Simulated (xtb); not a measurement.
# C4H12As+ (SMILES CC[AsH+](C)C) at GFN0-xTB

What is the vertical singlet–triplet gap of C4H12As+ at GFN0-xTB? 

The results are computed with xtb 6.7.1.

3 further runs of the same task are left out: 3 set aside as unsound or not needed.

### 1 The system as given

The species is C4H12As+ (17 atoms), meant as a singlet with charge +1. As SMILES, `CC[AsH+](C)C`. The shape comes from GFN2-xTB, which is rough for such elements, and wasn't checked as a minimum. This is one conformer, not always the lowest.

Bond lengths: C1–C2 1.527 Å, C2–As3 1.955 Å, As3–C4 1.934 Å, As3–C5 1.934 Å, C1–H6 1.091 Å, C1–H7 1.088 Å, C1–H8 1.092 Å, C2–H9 1.097 Å, C2–H10 1.096 Å, As3–H11 1.470 Å, C4–H12 1.094 Å, C4–H13 1.092 Å, C4–H14 1.092 Å, C5–H15 1.094 Å, C5–H16 1.093 Å, C5–H17 1.092 Å. Some angles: C1–C2–As3 110.7°, C2–As3–C4 112.2°, C2–As3–C5 111.8°, C4–As3–C5 109.7°, C1–C2–H9 111.4°, C1–C2–H10 111.1°, As3–C2–H9 107.5°, As3–C2–H10 108.2°, C2–C1–H6 111.2°, C2–C1–H7 110.0°.

### 2 Energy and forces at GFN0-xTB

coord

```
$coord angs
     1.0509800    -1.9802200     0.6407700  C
     1.1923600    -0.7320800    -0.2274400  C
    -0.5197800     0.1978200    -0.3823400  As
    -0.4217700     1.7129100    -1.5801500  C
    -1.1847400     0.7711900     1.3412000  C
     0.7710100    -1.7194900     1.6628000  H
     1.9959300    -2.5178900     0.6772800  H
     0.2932900    -2.6527700     0.2324500  H
     1.9140700    -0.0255500     0.2013900  H
     1.5333900    -0.9900000    -1.2361100  H
    -1.4988000    -0.7522500    -0.9297900  H
     0.2932800     2.4384000    -1.1808300  H
    -0.0937200     1.3977700    -2.5728300  H
    -1.4031600     2.1866200    -1.6572400  H
    -0.4421600     1.4282500     1.8045000  H
    -2.1185400     1.3240300     1.2132400  H
    -1.3616500    -0.0867300     1.9931000  H
$end
```

On the command line:

```console
$ xtb coord --grad --json --gfn 0 -c 1 | tee xtb.out
```

Output:

```text
* xtb version 6.7.1
[...]
          :  # basis functions                  50          :
[...]
          :  # electrons                        32          :
[...]
 Zeroth order Hamiltonian       ...        0 min,  0.000 sec (  9.410%)
[...]
         ::                     SUMMARY                     ::
         :::::::::::::::::::::::::::::::::::::::::::::::::::::
         :: total energy             -15.931265538813 Eh    ::
         :: gradient norm              0.023273512459 Eh/a0 ::
         :: HOMO-LUMO gap              7.142382895013 eV    ::
         ::.................................................::
         :: H0 energy                -17.484725819158 Eh    ::
         :: repulsion energy           0.246050055319 Eh    ::
         :: electrostat energy         1.311646776235 Eh    ::
         :: -> Gsolv                   0.000000000000 Eh    ::
         ::    -> Gsasa                0.000000000000 Eh    ::
         ::    -> Gshift               0.000000000000 Eh    ::
         :: dispersion energy         -0.004236551210 Eh    ::
         :: short-range corr.          0.000000000000 Eh    ::
         :: add. restraining           0.000000000000 Eh    ::
         :: total charge               1.000000000000 e     ::
         :::::::::::::::::::::::::::::::::::::::::::::::::::::
[...]
        16        2.0000           -0.4562413             -12.4150 (HOMO)
        17                         -0.1937636              -5.2726 (LUMO)
[...]
     #   Z          covCN         q      C6AA      α(0)
     1   6 C        3.820    -0.368    31.707     8.112
     2   6 C        3.743    -0.128    25.752     7.326
     3  33 As       3.819     0.025   235.775    27.898
     4   6 C        3.694    -0.380    32.282     8.222
     5   6 C        3.694    -0.376    32.183     8.210
     6   1 H        0.924     0.189     1.157     1.682
     7   1 H        0.925     0.208     1.057     1.607
     8   1 H        0.924     0.195     1.125     1.659
     9   1 H        0.925     0.151     1.385     1.840
    10   1 H        0.925     0.153     1.373     1.832
    11   1 H        0.974     0.126     1.559     1.951
    12   1 H        0.925     0.200     1.098     1.638
    13   1 H        0.925     0.204     1.079     1.625
    14   1 H        0.925     0.206     1.067     1.615
[...]
     #   Z sym  total        # sym  WBO       # sym  WBO       # sym  WBO
 ---------------------------------------------------------------------------
     1   6 C    3.977 --     2 C    1.015     7 H    0.980     6 H    0.977
                             8 H    0.976
     2   6 C    3.988 --     1 C    1.015    10 H    0.954     9 H    0.953
                             3 As   0.932
     3  33 As   3.968 --     5 C    0.976     4 C    0.975     2 C    0.932
                            11 H    0.877
     4   6 C    3.978 --     3 As   0.975    13 H    0.955    14 H    0.953
                            12 H    0.952
     5   6 C    3.981 --     3 As   0.976    17 H    0.955    16 H    0.953
                            15 H    0.952
     6   1 H    0.979 --     1 C    0.977
     7   1 H    0.982 --     1 C    0.980
     8   1 H    0.979 --     1 C    0.976
[...]
          | TOTAL ENERGY              -15.931265538813 Eh   |
          | GRADIENT NORM               0.023273512459 Eh/α |
          | HOMO-LUMO GAP               7.142382895013 eV   |
           -------------------------------------------------
[...]
```

Standard error:

```text
normal termination of xtb
```

Run time: 0.03 s. Hardware: 1 thread of Intel Xeon 6975P-C (Granite Rapids), shared host.

### 3 The triplet, same level

mol.xyz

```xyz
17
start
C      1.05098    -1.98022     0.64077
C      1.19236    -0.73208    -0.22744
As    -0.51978     0.19782    -0.38234
C     -0.42177     1.71291    -1.58015
C     -1.18474     0.77119     1.34120
H      0.77101    -1.71949     1.66280
H      1.99593    -2.51789     0.67728
H      0.29329    -2.65277     0.23245
H      1.91407    -0.02555     0.20139
H      1.53339    -0.99000    -1.23611
H     -1.49880    -0.75225    -0.92979
H      0.29328     2.43840    -1.18083
H     -0.09372     1.39777    -2.57283
H     -1.40316     2.18662    -1.65724
H     -0.44216     1.42825     1.80450
H     -2.11854     1.32403     1.21324
H     -1.36165    -0.08673     1.99310
```

On the command line:

```console
$ xtb mol.xyz --json -c 1 -u 2 --gfn 0 --grad | tee mol.out
```

Output (excerpt; [...] marks lines left out):

```text
* xtb version 6.7.1
[...]
          :  # basis functions                  50          :
[...]
          :  # electrons                        32          :
[...]
 Zeroth order Hamiltonian       ...        0 min,  0.000 sec (  9.915%)
[...]
         ::                     SUMMARY                     ::
         :::::::::::::::::::::::::::::::::::::::::::::::::::::
         :: total energy             -15.668842793816 Eh    ::
         :: gradient norm              0.145439698527 Eh/a0 ::
         :: HOMO-LUMO gap              0.205694071687 eV    ::
         ::.................................................::
         :: H0 energy                -17.222303074160 Eh    ::
         :: repulsion energy           0.246050055319 Eh    ::
         :: electrostat energy         1.311646776235 Eh    ::
         :: -> Gsolv                   0.000000000000 Eh    ::
         ::    -> Gsasa                0.000000000000 Eh    ::
         ::    -> Gshift               0.000000000000 Eh    ::
         :: dispersion energy         -0.004236551210 Eh    ::
         :: short-range corr.          0.000000000000 Eh    ::
         :: add. restraining           0.000000000000 Eh    ::
         :: total charge               1.000000000000 e     ::
         :::::::::::::::::::::::::::::::::::::::::::::::::::::
[...]
        17        0.9816           -0.1937636              -5.2726 (HOMO)
        18        0.0184           -0.1862045              -5.0669 (LUMO)
[...]
          | TOTAL ENERGY              -15.668842793816 Eh   |
          | GRADIENT NORM               0.145439698527 Eh/α |
          | HOMO-LUMO GAP               0.205694071687 eV   |
           -------------------------------------------------
[...]
```

Standard error:

```text
normal termination of xtb
```

Wall time 0.03 s (1 thread of Intel Xeon 6975P-C (Granite Rapids), shared host).

### 4 What came out

At GFN0-xTB:

| quantity | value |
| --- | --- |
| singlet: total energy | -15.93127 Eh |
| singlet: HOMO energy | -12.41 eV |
| singlet: LUMO energy | -5.27 eV |
| singlet: HOMO–LUMO gap | 7.14 eV |
| singlet: dispersion energy | -11.12 kJ/mol |
| singlet: largest force on an atom | 0.792 eV/Å |
| singlet: mean polarisability (D4 model) | 80.2 bohr³ |
| triplet: total energy | -15.66884 Eh |
| triplet: HOMO energy (partly filled) | -5.27 eV |
| triplet: LUMO energy | -5.07 eV |
| triplet: dispersion energy | -11.12 kJ/mol |
| triplet: largest force on an atom | 5.419 eV/Å |
| triplet: mean polarisability (D4 model) | 80.2 bohr³ |
| vertical energy of the triplet above the singlet | 7.141 eV |

What this shows: The method runs without spin polarisation, so open shells lack the exchange term that lowers high spin: such gaps come out too high and can have the wrong sign. The largest force (singlet) is 0.79 eV/Å: the shape isn't a stationary point for this species at this level. At this shape the triplet lies 7.14 eV (165 kcal/mol) above the singlet.
